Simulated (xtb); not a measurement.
**CH7GeSSi (SMILES [SiH3][C](S)[GeH3]): GFN1-xTB**

Aim: a geometry optimisation of CH7GeSSi. 

The results are computed with xtb 6.7.1.

## 1. The system as given

CH7GeSSi: 11 atoms, total charge 0, spin state doublet. As SMILES, `[SiH3][C](S)[GeH3]`. All atoms were displaced at random from a relaxed shape. The run starts from this shape.

Bond lengths: Si1–C2 1.992 Å, C2–S3 1.759 Å, C2–Ge4 1.910 Å, Si1–H5 1.472 Å, Si1–H6 1.353 Å, Si1–H7 1.420 Å, S3–H8 1.390 Å, Ge4–H9 1.453 Å, Ge4–H10 1.631 Å, Ge4–H11 1.489 Å. Some angles: Si1–C2–S3 114.3°, Si1–C2–Ge4 125.8°, S3–C2–Ge4 118.0°, C2–Si1–H5 104.2°, C2–Si1–H6 106.5°, C2–Si1–H7 105.2°, C2–S3–H8 92.3°, C2–Ge4–H9 112.1°, C2–Ge4–H10 108.1°, C2–Ge4–H11 109.1°.

## 2. A structure relaxation at GFN1-xTB

Input file detailed.inp:

```
$opt
   engine=lbfgs
$end
```

Input file coord:

```
$coord
     -2.487937826637      2.672942014238     -0.636214094378  si
     -0.683098199530     -0.560209309645      0.039570865050  c
     -2.533102281016     -2.870909723054      1.553222593614  s
      2.893321874892     -1.043620149586     -0.053101304102  ge
     -4.890743491360      1.884415994216     -1.794351647116  h
     -2.846551153308      3.793436222574      1.634367433405  h
     -0.880007661716      4.041028139422     -2.291141748019  h
     -0.490572901953     -4.506637759269      1.786093543951  h
      4.060775777425     -0.599421126731      2.392185403903  h
      4.071679497164      0.930690116378     -2.106912348129  h
      3.446331328003     -3.685759627993     -0.849658660154  h
$end
```

Launch:

```console
$ xtb coord --input detailed.inp --uhf 1 -o tight --gfn 1 > xtb.out 2> xtb.err
```

What it wrote:

```text
* xtb version 6.7.1
   ID    Z sym.   atoms
    1   14 si     1
    2    6 c      2
    3   16 s      3
    4   32 ge     4
    5    1 h      5-11

           -------------------------------------------------
          |                Calculation Setup                |
           -------------------------------------------------

          program call               : xtb coord --input detailed.inp --uhf 1 -o tight --gfn 1
          coordinate file            : coord
          omp threads                :                     1

           -------------------------------------------------
          |                 G F N 1 - x T B                 |
           -------------------------------------------------

      * Hamiltonian:
        H0-scaling (s, p, d)           1.850000    2.250000    2.000000
        zeta-weighting                 0.000000
      * Dispersion:
        s8                             2.400000
        a1                             0.630000
        a2                             5.000000
        s9                             0.000000
      * Repulsion:
        kExp                           1.500000
        rExp                           1.000000
      * Coulomb:
        alpha                          2.000000
        third order                    atomic
        anisotropic                    false
      * Halogen bond correction:
        rad-scale                      1.300000
        damping                        0.440000

          ...................................................
          :                      SETUP                      :
          :.................................................:
          :  # basis functions                  48          :
          :  # atomic orbitals                  45          :
          :  # shells                           25          :
          :  # electrons                        25          :
          :  # halogen bonds                     0          :
          :  max. iterations                   250          :
          :  Hamiltonian                  GFN1-xTB          :
          :  restarted?                      false          :
          :  GBSA solvation                  false          :
          :  PC potential                    false          :
          :  electronic temp.          300.0000000     K    :
          :  accuracy                    1.0000000          :
          :  -> integral cutoff          0.2500000E+02      :
          :  -> integral neglect         0.1000000E-07      :
          :  -> SCF convergence          0.1000000E-05 Eh   :
          :  -> wf. convergence          0.2000000E-04 e    :
          :  Broyden damping             0.4000000          :
          :  net charge                          0          :
          :  unpaired electrons                  1          :
          ...................................................

 iter      E             dE          RMSdq      gap      omega  full diag
   1    -13.0009913 -0.130010E+02  0.592E+00    2.95       0.0  T
   2    -13.0880984 -0.871072E-01  0.310E+00    2.65       1.0  T
   3    -13.0693665  0.187319E-01  0.196E+00    3.66       1.0  T
[... 9 lines of this table left out ...]
  13    -13.1216738 -0.623501E-12  0.204E-05    3.27    1474.6  T

   *** convergence criteria satisfied after 13 iterations ***

         #    Occupation            Energy/Eh            Energy/eV
      -------------------------------------------------------------
         1        2.0000           -0.9003762             -24.5005
       ...           ...                  ...                  ...
         7        2.0000           -0.4920241             -13.3887
         8        2.0000           -0.4803562             -13.0712
         9        2.0000           -0.4769197             -12.9776
[... 8 lines of this table left out ...]
        18                         -0.1792437              -4.8775
       ...                                ...                  ...
        45                          1.8114595              49.2923
      -------------------------------------------------------------
                  HL-Gap            0.1200123 Eh            3.2657 eV
             Fermi-level           -0.3481952 Eh           -9.4749 eV

 SCC (total)                   0 d,  0 h,  0 min,  0.027 sec
 SCC setup                      ...        0 min,  0.000 sec (  0.718%)
 Dispersion                     ...        0 min,  0.000 sec (  0.242%)
 classical contributions        ...        0 min,  0.000 sec (  0.101%)
 integral evaluation            ...        0 min,  0.006 sec ( 22.660%)
 iterations                     ...        0 min,  0.009 sec ( 32.260%)
 molecular gradient             ...        0 min,  0.011 sec ( 42.434%)
 printout                       ...        0 min,  0.000 sec (  1.510%)

[... 3 lines left out ...]
         :: total energy             -13.029722033792 Eh    ::
[... 20 lines left out ...]
          :   energy convergence        0.1000000E-05 Eh    :
          :   grad. convergence         0.8000000E-03 Eh/a0 :
[... 28 lines left out ...]
 * total energy  :   -13.0478958 Eh     change       -0.1817376E-01 Eh
   gradient norm :     0.0410693 Eh/a0  converged?    E=F G=F D=F
[... 14 lines left out ...]
 * total energy  :   -13.0497915 Eh     change       -0.1895678E-02 Eh
   gradient norm :     0.0174025 Eh/a0  converged?    E=F G=F D=F
[... 14 lines left out ...]
 * total energy  :   -13.0503180 Eh     change       -0.5265682E-03 Eh
   gradient norm :     0.0037025 Eh/a0  converged?    E=F G=F D=F
[... 16 lines left out ...]
 * total energy  :   -13.0503969 Eh     change       -0.7888093E-04 Eh
   gradient norm :     0.0021022 Eh/a0  converged?    E=F G=F D=F
[... 16 lines left out ...]
 * total energy  :   -13.0505448 Eh     change       -0.1478730E-03 Eh
   gradient norm :     0.0048799 Eh/a0  converged?    E=F G=F D=F
[... 16 lines left out ...]
 * total energy  :   -13.0506506 Eh     change       -0.1057605E-03 Eh
   gradient norm :     0.0054148 Eh/a0  converged?    E=F G=F D=F
[... 14 lines left out ...]
 * total energy  :   -13.0507958 Eh     change       -0.1452051E-03 Eh
   gradient norm :     0.0041747 Eh/a0  converged?    E=F G=F D=F
[... 16 lines left out ...]
 * total energy  :   -13.0508700 Eh     change       -0.7424635E-04 Eh
   gradient norm :     0.0022214 Eh/a0  converged?    E=F G=F D=F
[... 16 lines left out ...]
 * total energy  :   -13.0509077 Eh     change       -0.3772024E-04 Eh
   gradient norm :     0.0021311 Eh/a0  converged?    E=F G=F D=F
[... 16 lines left out ...]
 * total energy  :   -13.0509280 Eh     change       -0.2023557E-04 Eh
   gradient norm :     0.0007598 Eh/a0  converged?    E=F G=T D=F
[... 16 lines left out ...]
 * total energy  :   -13.0509317 Eh     change       -0.3787295E-05 Eh
   gradient norm :     0.0012601 Eh/a0  converged?    E=F G=F D=F
[... 16 lines left out ...]
 * total energy  :   -13.0509369 Eh     change       -0.5193844E-05 Eh
   gradient norm :     0.0009643 Eh/a0  converged?    E=F G=F D=F
[... 15 lines left out ...]
 * total energy  :   -13.0509401 Eh     change       -0.3156451E-05 Eh
   gradient norm :     0.0006404 Eh/a0  converged?    E=F G=T D=F
[... 15 lines left out ...]
 * total energy  :   -13.0509445 Eh     change       -0.4407073E-05 Eh
   gradient norm :     0.0008914 Eh/a0  converged?    E=F G=F D=F
[... 14 lines left out ...]
 * total energy  :   -13.0509488 Eh     change       -0.4265545E-05 Eh
   gradient norm :     0.0010325 Eh/a0  converged?    E=F G=F D=F
[... 15 lines left out ...]
 * total energy  :   -13.0509526 Eh     change       -0.3871991E-05 Eh
   gradient norm :     0.0003888 Eh/a0  converged?    E=F G=T D=F
[... 15 lines left out ...]
 * total energy  :   -13.0509550 Eh     change       -0.2320119E-05 Eh
   gradient norm :     0.0002759 Eh/a0  converged?    E=F G=T D=F
[... 14 lines left out ...]
 * total energy  :   -13.0509558 Eh     change       -0.8369482E-06 Eh
   gradient norm :     0.0003583 Eh/a0  converged?    E=T G=T D=F
[... 2 lines left out ...]
   *** GEOMETRY OPTIMIZATION CONVERGED AFTER 18 CYCLES ***
[... 2 lines left out ...]
 total energy gain   :        -0.0212338 Eh      -13.3244 kcal/mol
[... 15 lines left out ...]
 final structure:
[... 37 lines left out ...]
          |                Final Singlepoint                |
[... 19 lines left out ...]
          :  -> SCF convergence          0.1000000E-05 Eh   :
          :  -> wf. convergence          0.2000000E-04 e    :
[... 10 lines left out ...]
   *** convergence criteria satisfied after 3 iterations ***
[... 16 lines left out ...]
 SCC (total)                   0 d,  0 h,  0 min,  0.011 sec
 SCC setup                      ...        0 min,  0.000 sec (  0.708%)
 Dispersion                     ...        0 min,  0.000 sec (  0.381%)
 classical contributions        ...        0 min,  0.000 sec (  0.128%)
 integral evaluation            ...        0 min,  0.003 sec ( 29.246%)
 iterations                     ...        0 min,  0.001 sec ( 10.290%)
 molecular gradient             ...        0 min,  0.006 sec ( 57.345%)
 printout                       ...        0 min,  0.000 sec (  1.814%)

         :::::::::::::::::::::::::::::::::::::::::::::::::::::
         ::                     SUMMARY                     ::
         :::::::::::::::::::::::::::::::::::::::::::::::::::::
         :: total energy             -13.050955798633 Eh    ::
         :: gradient norm              0.000358130113 Eh/a0 ::
         :: HOMO-LUMO gap              3.562820681402 eV    ::
         ::.................................................::
         :: SCC energy               -13.146526615323 Eh    ::
         :: -> electrostatic           0.021475530268 Eh    ::
         :: repulsion energy           0.100141439813 Eh    ::
         :: dispersion energy         -0.004570623123 Eh    ::
         :: halogen bond corr.         0.000000000000 Eh    ::
         :: add. restraining           0.000000000000 Eh    ::
         :: total charge              -0.000000000000 e     ::
         :::::::::::::::::::::::::::::::::::::::::::::::::::::

           -------------------------------------------------
          |                Property Printout                |
           -------------------------------------------------

    * Orbital Energies and Occupations

         #    Occupation            Energy/Eh            Energy/eV
      -------------------------------------------------------------
         1        2.0000           -0.9093505             -24.7447
         2        2.0000           -0.6590726             -17.9343
         3        2.0000           -0.6403058             -17.4236
[... 20 lines of this table left out ...]
        24                         -0.0902186              -2.4550
       ...                                ...                  ...
        45                          1.4805092              40.2867
      -------------------------------------------------------------
                  HL-Gap            0.1309313 Eh            3.5628 eV
             Fermi-level           -0.3547780 Eh           -9.6540 eV

  Mulliken/CM5 charges         n(s)   n(p)   n(d)
     1si    0.22440 -0.07447   1.286  1.923  0.567
     2c    -0.09722 -0.04035   1.172  2.926  0.000
     3s    -0.03877 -0.11771   1.924  4.095  0.020
[... 7 lines of this table left out ...]
    11h    -0.04938  0.01713   1.049  0.000  0.000

Wiberg/Mayer (AO) data.
largest (>0.10) Wiberg bond orders for each atom

 ---------------------------------------------------------------------------
     #   Z sym  total        # sym  WBO       # sym  WBO       # sym  WBO
 ---------------------------------------------------------------------------
     1  14 si   4.182 --     2 c    1.191     5 h    0.922     6 h    0.922
                             7 h    0.907     4 ge   0.112     3 s    0.100
     2   6 c    3.622 --     3 s    1.255     1 si   1.191     4 ge   1.025
     3  16 s    2.481 --     2 c    1.255     8 h    0.943     4 ge   0.151
                             1 si   0.100
     4  32 ge   4.102 --     2 c    1.025    10 h    0.914     9 h    0.912
                            11 h    0.912     3 s    0.151     1 si   0.112
     5   1 h    0.990 --     1 si   0.922
[... 5 lines of this table left out ...]
    11   1 h    0.995 --     4 ge   0.912
 ---------------------------------------------------------------------------

Topologies differ in total number of bonds
Writing topology from bond orders to xtbtopo.mol

 dipole moment from electron density (au)
     X       Y       Z
  -0.0374  -0.6905   0.3846  total (Debye):    2.011

           -------------------------------------------------
          |                Geometry Summary                 |
           -------------------------------------------------

      molecular mass/u    :      151.8441574
   center of mass at/Å    :        0.2123941      -0.3285858       0.1007363
  moments of inertia/u·Å² :        0.1629267E+03   0.3052607E+03   0.4569405E+03
rotational constants/cm⁻¹ :        0.1034676E+00   0.5522372E-01   0.3689240E-01

 * 10 selected distances

     #   Z          #   Z                                           value/Å
     1  14 si       2   6 c                                       1.8475239
     2   6 c        3  16 s                                       1.7391426
     2   6 c        4  32 ge                                      1.9283469 (max)
     1  14 si       5   1 h                                       1.4556255
     1  14 si       6   1 h                                       1.4558151
     1  14 si       7   1 h                                       1.4584487
     3  16 s        8   1 h                                       1.3328896 (min)
     4  32 ge       9   1 h                                       1.4931679
     4  32 ge      10   1 h                                       1.4887137
     4  32 ge      11   1 h                                       1.4936697

 * 6 distinct bonds (by element types)

   Z      Z             #   av. dist./Å        max./Å        min./Å
   1 H   14 Si          3     1.4566298     1.4584487     1.4556255
   6 C   14 Si          1     1.8475239     1.8475239     1.8475239
   1 H   16 S           1     1.3328896     1.3328896     1.3328896
   6 C   16 S           1     1.7391426     1.7391426     1.7391426
   1 H   32 Ge          3     1.4918505     1.4936697     1.4887137
   6 C   32 Ge          1     1.9283469     1.9283469     1.9283469

optimized geometry written to: xtbopt.coord

           -------------------------------------------------
          | TOTAL ENERGY              -13.050955798633 Eh   |
          | GRADIENT NORM               0.000358130113 Eh/α |
          | HOMO-LUMO GAP               3.562820681402 eV   |
           -------------------------------------------------

------------------------------------------------------------------------
------------------------------------------------------------------------
 total:
 * wall-time:     0 d,  0 h,  0 min,  0.418 sec
 *  cpu-time:     0 d,  0 h,  0 min,  0.418 sec
 * ratio c/w:     0.999 speedup
 SCF:
 * wall-time:     0 d,  0 h,  0 min,  0.027 sec
 *  cpu-time:     0 d,  0 h,  0 min,  0.027 sec
 * ratio c/w:     0.995 speedup
 ANC optimizer:
 * wall-time:     0 d,  0 h,  0 min,  0.381 sec
 *  cpu-time:     0 d,  0 h,  0 min,  0.380 sec
 * ratio c/w:     1.000 speedup
```

Standard error:

```text
normal termination of xtb
```

Run time: 0.46 s. Hardware: 1 thread of Intel Xeon at 2.70GHz, shared host.

Step by step:

```
step  energy from the first frame kept (eV)
   0                                 0.0000
   1                                -0.4945
   2                                -0.5461
   3                                -0.5604
   4                                -0.5626
   5                                -0.5666
   6                                -0.5695
   7                                -0.5734
   8                                -0.5755
   9                                -0.5765
  10                                -0.5770
  11                                -0.5771
  12                                -0.5773
  13                                -0.5774
  14                                -0.5775
  15                                -0.5776
  16                                -0.5777
  17                                -0.5778
  18                                -0.5778
  19                                -0.5778
```

After the run. Bond lengths: Si1–C2 1.848 Å, C2–S3 1.739 Å, C2–Ge4 1.928 Å, Si1–H5 1.456 Å, Si1–H6 1.456 Å, Si1–H7 1.458 Å, S3–H8 1.333 Å, Ge4–H9 1.493 Å, Ge4–H10 1.489 Å, Ge4–H11 1.494 Å. Some angles: Si1–C2–S3 117.9°, Si1–C2–Ge4 129.3°, S3–C2–Ge4 112.8°, C2–Si1–H5 111.8°, C2–Si1–H6 111.8°, C2–Si1–H7 108.2°, C2–S3–H8 99.5°, C2–Ge4–H9 110.2°, C2–Ge4–H10 111.9°, C2–Ge4–H11 110.2°.

## 3. What came out

At GFN1-xTB:

```
                   quantity          value
    total energy at the end   -13.05096 Eh
              dipole moment         2.01 D
HOMO energy (partly filled)      -10.03 eV
                LUMO energy       -6.47 eV
          dispersion energy  -12.00 kJ/mol
```

**Reading.** At the final geometry: Bond lengths: Si1–C2 1.848 Å, C2–S3 1.739 Å, C2–Ge4 1.928 Å, Si1–H5 1.456 Å, Si1–H6 1.456 Å, Si1–H7 1.458 Å, S3–H8 1.333 Å, Ge4–H9 1.493 Å, Ge4–H10 1.489 Å, Ge4–H11 1.494 Å. Some angles: Si1–C2–S3 117.9°, Si1–C2–Ge4 129.3°, S3–C2–Ge4 112.8°, C2–Si1–H5 111.8°, C2–Si1–H6 111.8°, C2–Si1–H7 108.2°, C2–S3–H8 99.5°, C2–Ge4–H9 110.2°, C2–Ge4–H10 111.9°, C2–Ge4–H11 110.2°. Mulliken charges run from -0.10 on C2 to +0.22 on Si1.
